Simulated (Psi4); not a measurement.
# SnH2ClO (SMILES [OH][SnH][Cl]) at UHF/def2-QZVP (density fitting, core potential, sweep point 5), part 2 of 2

Psi4 1.11.

### 3 The singlet anion

Contents of job.in:

```
memory 1600 mb

molecule geom {
  -1 1
  O     -1.283600     0.069700    -0.537300
  Sn     0.678700     0.118800    -0.475700
  Cl     1.263300    -1.237700     1.355600
  H     -1.653300    -0.790500    -0.318200
  H      1.044700     1.766200    -0.065800
  symmetry c1
}

set globals {
  basis def2-QZVP
  puream true
  scf_type df
}

energy('scf')
```

Launch:

```
$ psi4 -n 1 job.in job.out
```

job.out:

```text
Psi4 1.11 release

   => Loading Basis Set <=

    Name: DEF2-QZVP
    Role: ORBITAL
    Keyword: BASIS

    !!!  WARNING: ECP capability is in beta. Please check occupations closely.  !!!

         ---------------------------------------------------------
                                   SCF
                              RHF Reference
                        1 Threads,   1525 MiB Core
         ---------------------------------------------------------

  ==> Geometry <==

    Molecular point group: c1
    Full point group: C1

    Geometry (in Angstrom), charge = -1, multiplicity = 1:

       Center              X                  Y                   Z               Mass
    ------------   -----------------  -----------------  -----------------  -----------------
         O           -1.887535465930     0.225519844437    -0.429626476549    15.994914619570
         SN           0.074764534070     0.274619844437    -0.368026476549   119.902201630000
         CL           0.659364534070    -1.081880155563     1.463273523451    34.968852682000
         H           -2.257235465930    -0.634680155563    -0.210526476549     1.007825032230
         H            0.440764534070     1.922019844437     0.041873523451     1.007825032230

  Running in c1 symmetry.

  Rotational constants: A =      0.31483  B =      0.09566  C =      0.07503 [cm^-1]
  Rotational constants: A =   9438.31309  B =   2867.91366  C =   2249.39658 [MHz]
  Nuclear repulsion =  175.205929457982222

  Charge       = -1
  Multiplicity = 1
  Electrons    = 50
  Nalpha       = 25
  Nbeta        = 25

  ==> Algorithm <==

  SCF Algorithm Type is DF.
  DIIS enabled.
  MOM disabled.
  Fractional occupation disabled.
  Guess Type is SAD.
  Energy threshold   = 1.00e-06
  Density threshold  = 1.00e-06
  Integral threshold = 1.00e-12

  ==> Primary Basis <==

  Basis Set: DEF2-QZVP
    Blend: DEF2-QZVP
    Number of shells: 81
    Number of basis functions: 269
    Number of Cartesian functions: 332
    Spherical Harmonics?: true
    Max angular momentum: 4

  Core potential: DEF2-QZVP
    Number of shells: 4
    Number of ECP primitives: 18
    Number of ECP core electrons: 28
    Max angular momentum: 3

   => Loading Basis Set <=

    Name: (DEF2-QZVP AUX)
    Role: JKFIT
    Keyword: DF_BASIS_SCF

  ==> Integral Setup <==

  DFHelper Memory: AOs need 0.254 GiB; user supplied 1.118 GiB.
  SCF_SUBTYPE=INCORE selected. In-core MEM_DF algorithm will be used.
  Using in-core AOs.

  ==> MemDFJK: Density-Fitted J/K Matrices <==

    J tasked:                   Yes
    K tasked:                   Yes
    wK tasked:                   No
    Memory [MiB]:              1144
    Algorithm:                 Core
    Schwarz Cutoff:           1E-12
    Mask sparsity (%):       5.5942
    Fitting Condition:        1E-10

   => Auxiliary Basis Set <=

  Basis Set: (DEF2-QZVP AUX)
    Blend: DEF2-UNIVERSAL-JKFIT
    Number of shells: 121
    Number of basis functions: 459
    Number of Cartesian functions: 597
    Spherical Harmonics?: true
    Max angular momentum: 5

  Minimum eigenvalue in the overlap matrix is 3.2010227377E-04.
  Reciprocal condition number of the overlap matrix is 4.7346359319E-05.
    Using symmetric orthogonalization.

  ==> Pre-Iterations <==

  SCF Guess: Superposition of Atomic Densities via on-the-fly atomic UHF (no occupation information).

   -------------------------
    Irrep   Nso     Nmo
   -------------------------
     A        269     269
   -------------------------
    Total     269     269
   -------------------------

  ==> Iterations <==

                           Total Energy        Delta E     RMS |[F,P]|

   @DF-RHF iter SAD:  -747.00587063362582   -7.47006e+02   0.00000e+00
   @DF-RHF iter   1:  -748.73015402187434   -1.72428e+00   3.08141e-03 ADIIS/DIIS
   @DF-RHF iter   2:  -748.91135889660040   -1.81205e-01   2.24916e-03 ADIIS/DIIS
   @DF-RHF iter   3:  -749.02813195080955   -1.16773e-01   2.52595e-04 ADIIS/DIIS
   @DF-RHF iter   4:  -749.03021216029276   -2.08021e-03   9.07504e-05 DIIS
   @DF-RHF iter   5:  -749.03068818413726   -4.76024e-04   2.46647e-05 DIIS
   @DF-RHF iter   6:  -749.03078022850241   -9.20444e-05   1.04176e-05 DIIS
   @DF-RHF iter   7:  -749.03079794322196   -1.77147e-05   4.36273e-06 DIIS
   @DF-RHF iter   8:  -749.03080158728812   -3.64407e-06   1.39327e-06 DIIS
   @DF-RHF iter   9:  -749.03080190689661   -3.19608e-07   5.15682e-07 DIIS
  Energy and wave function converged.

  ==> Post-Iterations <==

    Orbital Energies [Eh]
    ---------------------

    Doubly Occupied:

       1A   -104.622130     2A    -20.349451     3A    -10.349326
       4A     -7.816020     5A     -7.815202     6A     -7.815116
       7A     -5.650852     8A     -3.842243     9A     -3.839006
      10A     -3.836379    11A     -1.156056    12A     -1.114604
      13A     -1.105917    14A     -1.105072    15A     -1.101839
      16A     -1.064900    17A     -0.874247    18A     -0.488993
      19A     -0.403167    20A     -0.323227    21A     -0.308935
      22A     -0.290453    23A     -0.272912    24A     -0.262584
      25A     -0.077716

    Virtual:

      26A      0.211800    27A      0.220583    28A      0.240590
      29A      0.272459    30A      0.307978    31A      0.332993
      32A      0.353738    33A      0.366817    34A      0.377861
      35A      0.421556    36A      0.429879    37A      0.454025
      38A      0.465618    39A      0.478332    40A      0.496207
      41A      0.512045    42A      0.543285    43A      0.576121
      44A      0.620791    45A      0.629391    46A      0.652548
      47A      0.671001    48A      0.698373    49A      0.708264
      50A      0.714560    51A      0.731386    52A      0.744848
      53A      0.770286    54A      0.832257    55A      0.840708
      56A      0.869243    57A      0.882605    58A      0.892957
      59A      0.901868    60A      0.931369    61A      0.935951
      62A      0.950745    63A      0.960676    64A      0.979930
      65A      1.023157    66A      1.063096    67A      1.102587
      68A      1.138339    69A      1.150578    70A      1.164620
      71A      1.198427    72A      1.225952    73A      1.294896
      74A      1.373409    75A      1.413859    76A      1.444417
      77A      1.523406    78A      1.547434    79A      1.557824
      80A      1.561112    81A      1.580739    82A      1.599635
      83A      1.606283    84A      1.630319    85A      1.634178
      86A      1.648445    87A      1.663221    88A      1.685785
      89A      1.705746    90A      1.721389    91A      1.736067
      92A      1.746803    93A      1.760841    94A      1.768004
      95A      1.776220    96A      1.784517    97A      1.795637
      98A      1.812494    99A      1.832051   100A      1.861093
     101A      1.940215   102A      1.956305   103A      1.989408
     104A      2.013794   105A      2.032254   106A      2.047674
     107A      2.069531   108A      2.141601   109A      2.164954
     110A      2.188523   111A      2.208580   112A      2.233904
     113A      2.237139   114A      2.255436   115A      2.350620
     116A      2.390538   117A      2.416520   118A      2.436314
     119A      2.477547   120A      2.503122   121A      2.507561
     122A      2.576865   123A      2.621012   124A      2.644182
     125A      2.651006   126A      2.686246   127A      2.699105
     128A      2.733422   129A      2.827319   130A      2.886193
     131A      2.918019   132A      2.952334   133A      3.054560
     134A      3.125695   135A      3.139831   136A      3.145419
     137A      3.158721   138A      3.206184   139A      3.249099
     140A      3.312610   141A      3.502555   142A      3.511671
     143A      3.571400   144A      3.642273   145A      3.685104
     146A      3.687595   147A      3.711823   148A      3.742023
     149A      3.821512   150A      3.837699   151A      3.912801
     152A      3.955941   153A      3.962321   154A      3.989669
     155A      4.052185   156A      4.141916   157A      4.157955
     158A      4.158685   159A      4.159165   160A      4.171486
     161A      4.187498   162A      4.208811   163A      4.234678
     164A      4.300260   165A      4.344466   166A      4.374165
     167A      4.418069   168A      4.439188   169A      4.513460
     170A      4.526027   171A      4.531566   172A      4.537325
     173A      4.558213   174A      4.623277   175A      4.632344
     176A      4.678300   177A      4.764384   178A      4.826344
     179A      4.879044   180A      4.978584   181A      4.987787
     182A      5.000784   183A      5.079503   184A      5.219233
     185A      5.239477   186A      5.580880   187A      5.911707
     188A      6.074406   189A      6.221277   190A      6.322463
     191A      6.331151   192A      6.337319   193A      6.351945
     194A      6.455860   195A      6.491078   196A      6.529034
     197A      6.693785   198A      6.729508   199A      6.768959
     200A      7.106883   201A      7.153783   202A      7.752016
     203A      7.790396   204A      7.880105   205A      8.000639
     206A      8.268165   207A      8.293762   208A      8.298095
     209A      8.385197   210A      8.457845   211A      8.481807
     212A      8.524926   213A      8.567285   214A      8.776372
     215A      8.964633   216A      8.977791   217A      9.078562
     218A      9.158452   219A      9.249546   220A      9.323275
     221A      9.462642   222A      9.613390   223A      9.629369
     224A      9.773672   225A      9.806195   226A     10.135642
     227A     10.194532   228A     10.236596   229A     10.279786
     230A     10.354015   231A     10.372051   232A     10.552706
     233A     10.876007   234A     10.889236   235A     11.133325
     236A     11.511688   237A     11.522255   238A     11.547167
     239A     11.603874   240A     11.623266   241A     11.634018
     242A     11.723506   243A     11.902404   244A     11.928269
     245A     11.957353   246A     12.097304   247A     12.269169
     248A     12.551688   249A     12.691123   250A     12.928903
     251A     13.132301   252A     13.264364   253A     13.304515
     254A     14.644188   255A     14.685105   256A     14.714077
     257A     17.416657   258A     29.891073   259A     35.513231
     260A     35.595642   261A     35.620681   262A     43.497385
     263A     43.498766   264A     43.553378   265A     49.406697
     266A     73.386936   267A    100.319123   268A    256.495481
     269A    530.467498

    Final Occupation by Irrep:
              A
    DOCC [    25 ]
    NA   [    25 ]
    NB   [    25 ]

  @DF-RHF Final Energy:  -749.03080190689661

   => Energetics <=

    Nuclear Repulsion Energy =            175.2059294579822222
    One-Electron Energy =               -1476.7008161928749814
    Two-Electron Energy =                 552.4640848279962029
    Total Energy =                       -749.0308019068966132

Computation Completed

Properties will be evaluated at   0.000000,   0.000000,   0.000000 [a0]

Properties computed using the SCF density matrix

 Multipole Moments:

 ------------------------------------------------------------------------------------
     Multipole            Electronic (a.u.)      Nuclear  (a.u.)        Total (a.u.)
 ------------------------------------------------------------------------------------

 L = 1.  Multiply by 2.5417464519 to convert [e a0] to [Debye]
 Dipole X            :          7.5087102           -7.6774618           -0.1687516
 Dipole Y            :         17.3944638          -17.4966484           -0.1021847
 Dipole Z            :        -24.8407101           24.8941231            0.0534130
 Magnitude           :                                                    0.2043814

 ------------------------------------------------------------------------------------

	total time  =          5 seconds =       0.08 minutes

    Psi4 run time: 0:00:05.24
```

Run time: 6.3 s. Hardware: 1 thread of Intel Xeon Platinum 8559C (Emerald Rapids), shared host; peak memory 0.54 GiB.

### 4 What came out

What follows sums up all 2 parts.

At UHF/def2-QZVP (density fitting, core potential, sweep point 5):

| quantity | value |
| --- | --- |
| doublet SnH2ClO: total energy | -748.98689 Eh |
| doublet SnH2ClO: dipole moment | 2.09 D |
| doublet SnH2ClO: HOMO energy (highest over α and β) | -9.71 eV |
| doublet SnH2ClO: LUMO energy (lowest over α and β) | -0.42 eV |
| doublet SnH2ClO: ⟨S²⟩ | 0.763 |
| singlet anion: total energy | -749.03080 Eh |
| singlet anion: HOMO energy | -2.11 eV |
| singlet anion: LUMO energy | 5.76 eV |
| singlet anion: HOMO–LUMO gap (to an unbound level, set by the basis) | 7.88 eV |
| vertical electron affinity (to the singlet anion) | 1.195 eV |

**Reading.** At fixed nuclei the extra electron is bound by 1.19 eV (28 kcal/mol). 
